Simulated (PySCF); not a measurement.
**[PmH4]-: structure of the quintet**

Aim: relax [PmH4]- as a quintet from a hand-made tetrahedral geometry, check by its vibrations whether the end is a minimum, and collect its spectrum and constants.

The runs use PySCF 2.14.0; PBE, basis Pm def2-SVP with ECP28, H def2-SVP, scalar-relativistic core potentials, no spin–orbit coupling, density fitting.

## 1. The starting structure

5 atoms, charge -1, spin multiplicity 5.

Bond lengths: Pm1–H2 2.050 Å, Pm1–H3 2.050 Å, Pm1–H4 2.050 Å, Pm1–H5 2.050 Å. Angles: H2–Pm1–H3 109.5°, H2–Pm1–H4 109.5°, H2–Pm1–H5 109.5°, H3–Pm1–H4 109.5°, H3–Pm1–H5 109.5°, H4–Pm1–H5 109.5°.

Z-matrix (Å, degrees; charge -1 multiplicity 5):
```
Pm
H  1 2.0500
H  1 2.0500 2 109.47
H  1 2.0500 2 109.47 3 120.00
H  1 2.0500 2 109.47 3 -120.00
```

## 2. Relaxing the quintet from the tetrahedral start

The steps below are one call of a driver around PySCF. For each, scf.py gives the equivalent set-up of the SCF; relaxations use the driver's own optimiser. Before each start the driver seeks the lowest SCF state from one or more starting densities and follows internal instabilities, so scf.py alone need not reach the same state.

The program finds Td symmetry in the start, which this walk keeps. The walk stops when the largest gradient is under 0.0003 Eh/bohr and the energy has settled too.

File scf.py:

```python
from pyscf import gto, scf, dft
mol = gto.M(atom='''
Pm    -0.000000    -0.000000    -0.000000
H      1.673793    -0.000071     1.183551
H     -1.673793    -0.000000     1.183551
H      0.000036     1.673829    -1.183500
H     -0.000036    -1.673758    -1.183601''',
    basis={'Pm': 'def2-SVP', 'H': 'def2-SVP'},
    ecp={'Pm': 'def2-SVP'},
    charge=-1, spin=4)
mf = dft.UKS(mol, xc='PBE')
mf.grids.atom_grid = (50, 194)
aux = {'Pm': 'def2-universal-JKFIT', 'H': 'def2-universal-JKFIT'}
mf = mf.density_fit(auxbasis=aux)
mf.kernel()
```

The optimiser's trace:

| step | energy (Eh) | change (kJ/mol) | largest symmetric gradient (Eh/bohr) |
| --- | --- | --- | --- |
| 0 | -610.668515 | 0.00 | 0.00893 |
| 1 | -610.670233 | -4.51 | 0.00633 |
| 2 | -610.672120 | -9.46 | 0.00100 |
| 3 | -610.672175 | -9.61 | 0.00010 |
| 4 | -610.672176 | -9.61 | 0.00000 |

The walk took 20 s on 4 threads, shared host.

Geometry (Å) and forces (eV/Å) at some steps, with the part that breaks the symmetry left in:

```
step 0
Pm   0.000   0.000   0.000   0.000   0.001   0.352
H    1.674   0.000   1.184   0.427   0.000   0.263
H   -1.674   0.000   1.184  -0.427   0.000   0.263
H    0.000   1.674  -1.183   0.000   0.455  -0.439
H    0.000  -1.674  -1.184   0.000  -0.455  -0.439
step 1
Pm   0.000   0.000   0.000   0.000   0.001   0.342
H    1.694   0.000   1.198   0.295   0.000   0.171
H   -1.694   0.000   1.198  -0.295   0.000   0.171
H    0.000   1.694  -1.198   0.000   0.320  -0.342
H    0.000  -1.694  -1.198   0.000  -0.321  -0.342
step 2
Pm   0.000   0.000   0.000   0.000   0.001   0.319
H    1.740   0.000   1.230   0.023   0.000  -0.019
H   -1.740   0.000   1.230  -0.023   0.000  -0.019
H    0.000   1.740  -1.230   0.000   0.044  -0.141
H    0.000  -1.740  -1.230   0.000  -0.044  -0.141
step 3
Pm   0.000   0.000   0.000   0.000   0.000   0.315
H    1.748   0.000   1.236  -0.022   0.000  -0.050
H   -1.748   0.000   1.236   0.022   0.000  -0.050
H    0.000   1.748  -1.236   0.000  -0.003  -0.107
H    0.000  -1.748  -1.236   0.000   0.003  -0.107
step 4
Pm   0.000   0.000   0.000   0.000   0.000   0.315
H    1.749   0.000   1.237  -0.027   0.000  -0.054
H   -1.749   0.000   1.237   0.027   0.000  -0.054
H    0.000   1.749  -1.237   0.000  -0.008  -0.104
H    0.000  -1.749  -1.237   0.000   0.008  -0.104
```

End point (Td, 4 steps, 9.6 kJ/mol gained): Pm–H 2.142 Å (×4); H–Pm–H 109.5° (×6). A gradient of 0.0061 Eh/bohr that breaks the symmetry is left: this electronic state wants a lower symmetry.

## 3. Releasing the symmetry

The geometry is nudged along the force that breaks the symmetry.

The program finds Cs symmetry in the start, which may break. The walk stops when the largest gradient is under 0.0003 Eh/bohr and the energy has settled too.

Changes to scf.py since step 2:

```diff
@@ -3,5 +3,5 @@
-Pm    -0.000000    -0.000000    -0.000000
-H      1.673793    -0.000071     1.183551
-H     -1.673793    -0.000000     1.183551
-H      0.000036     1.673829    -1.183500
-H     -0.000036    -1.673758    -1.183601''',
+Pm     0.000000     0.000000     0.000828
+H      1.747222    -0.000011     1.209066
+H     -1.747161     0.000059     1.209155
+H      0.000003     1.748663    -1.268696
+H     -0.000067    -1.748712    -1.268627''',
```

Steps of the walk:

| step | energy (Eh) | change (kJ/mol) | largest gradient (Eh/bohr) |
| --- | --- | --- | --- |
| 0 | -610.672374 | 0.00 | 0.00131 |
| 1 | -610.672483 | -0.29 | 0.00111 |
| 2 | -610.672615 | -0.63 | 0.00148 |
| 3 | -610.672621 | -0.65 | 0.00113 |
| 4 | -610.672627 | -0.67 | 0.00006 |

The walk took 14 s.

After 4 steps and 0.7 kJ/mol it ends at C2v: Pm–H 2.137 Å (×2), Pm–H 2.147 Å (×2); H–Pm–H 102.6°, H–Pm–H 110.5° (×4), H–Pm–H 111.7°.

## 4. Is it a minimum? Harmonic modes

The point is checked on the finer grid, and tightened if its gradient asks for it. The Hessian and the dipole derivatives come from central differences of analytic gradients, with steps of 0.01 bohr.

Changes to scf.py since step 3:

```diff
@@ -3,5 +3,5 @@
-Pm     0.000000     0.000000     0.000828
-H      1.747222    -0.000011     1.209066
-H     -1.747161     0.000059     1.209155
-H      0.000003     1.748663    -1.268696
-H     -0.000067    -1.748712    -1.268627''',
+Pm     0.000000    -0.000000     0.001927
+H      1.769340    -0.000173     1.201136
+H     -1.769185    -0.000108     1.201365
+H     -0.000056     1.676225    -1.339628
+H     -0.000117    -1.675912    -1.340020''',
@@ -12 +12 @@
-mf.grids.atom_grid = (50, 194)
+mf.grids.atom_grid = (75, 302)
```

The driver hands on the density of the step before, so the log starts near convergence.

SCF at the final geometry:

```text
init E= -610.672722430197
[... the frontier-level lines of each cycle are left out ...]
cycle= 1 E= -610.672722329083  delta_E= 1.01e-07  |g|= 0.000601  |ddm|= 0.000492
cycle= 2 E= -610.672716466427  delta_E= 5.86e-06  |g|= 0.00458  |ddm|= 0.00374
cycle= 3 E= -610.672722432092  delta_E= -5.97e-06  |g|= 1.64e-05  |ddm|= 0.0033
cycle= 4 E= -610.672722432179  delta_E= -8.67e-11  |g|= 1.51e-06  |ddm|= 1.29e-05
Extra cycle  E= -610.672722432174  delta_E= 4.89e-12  |g|= 8.07e-06  |ddm|= 1.25e-05
converged SCF energy = -610.672722432174  <S^2> = 6.0910758  2S+1 = 5.0362986
```

The whole step took 59 s.

Geometry: C2v; Pm–H 2.137 Å (×2), Pm–H 2.147 Å (×2); H–Pm–H 102.6°, H–Pm–H 110.5° (×4), H–Pm–H 111.7°.

Harmonic modes (main isotopes):

| symmetry | ω (cm⁻¹) | IR (km/mol) | type |
| --- | --- | --- | --- |
| b1 | 410 | 682 | bend |
| a1 | 421 | 293 | bend |
| b2 | 452 | 400 | bend |
| a2 | 480 | 0.0 | bend |
| a1 | 493 | 76.1 | bend |
| b1 | 1081 | 1199 | stretch |
| a1 | 1105 | 1146 | stretch |
| b2 | 1109 | 1153 | stretch |
| a1 | 1189 | 1.3 | stretch |

Every mode is real; the point is a minimum.

Properties at this point:

* Dipole moment about the centre of mass: 0.94 D
* Highest occupied level: -0.69 eV
* Lowest empty level: 0.14 eV
* Rotational constants: 1.408, 1.383, 1.313 cm⁻¹
* Zero-point energy: 40.3 kJ/mol
* Principal polarisabilities: 82.5, 83.0, 85.5 bohr³
* Principal traceless quadrupole moments about the centre of mass: -1.68, -0.33, 2.01 D Å
* Entropy at 298.15 K and 1 bar (electronic part: spin only): 276.4 J/(mol K)
* Heat capacity Cp at 298.15 K: 66.1 J/(mol K)
* Enthalpy at 298.15 K above 0 K: 13.63 kJ/mol
* Rotational symmetry number: 2
* Spin squared ⟨S²⟩: 6.091

Populations by atom (charges in e):

```tsv
atom	Mulliken	Löwdin	polar tensor	spin (Mulliken)	Mayer order to Pm1
Pm1	0.63	0.08	1.48	4.23	–
H2,3	-0.41	-0.27	-0.61	-0.06	0.81
H4,5	-0.40	-0.27	-0.63	-0.05	0.82
```

Outer orbital energies (eV). α occupied: -1.80, -1.50, -1.49, -1.42, -1.33, -0.89, -0.76, -0.69; empty: 0.14, 0.15, 0.15, 3.04. β occupied: -37.28, -17.12, -17.11, -17.04, -1.67, -0.86, -0.76, -0.73; empty: 1.89, 1.98, 1.99, 2.82.

Mulliken populations on Pm1 (outside its core potential): s 4.67, p 12.38, d 11.05, f 4.27.

## 5. Summary of results

| quantity | value |
| --- | --- |
| minimum | quintet, C2v |
| geometry | Pm–H 2.137 Å (×2), Pm–H 2.147 Å (×2); H–Pm–H 102.6°, H–Pm–H 110.5° (×4), H–Pm–H 111.7° |
| wavenumbers (cm⁻¹) | 410 (b1), 421 (a1), 452 (b2), 480 (a2), 493 (a1), 1081 (b1), 1105 (a1), 1109 (b2), 1189 (a1) |
| dipole moment (centre of mass) | 0.94 D |
| highest occupied, lowest empty level (either spin) | -0.69, 0.14 eV |
| polar-tensor charge of Pm1 | +1.48 e |
| zero-point energy | 40.3 kJ/mol |
| entropy at 298.15 K | 276.4 J/(mol K) |
| ⟨S²⟩ | 6.091 |

**Reading.** From Td at the start the molecule goes to a C2v minimum. The strongest infrared band lies at 1081 cm⁻¹ (b1, stretch). Most of the spin sits on Pm1 (Mulliken spin 4.23, against 4 for the whole molecule). Other starts or spin states, not run here, may lie lower. Open d and f shells are described by one determinant, and the ground state may have another occupation or spin. The basis has no diffuse functions, which an anion would want. Spin–orbit coupling, left out here, can matter for elements this heavy.

The search up to here took 3.1 min.
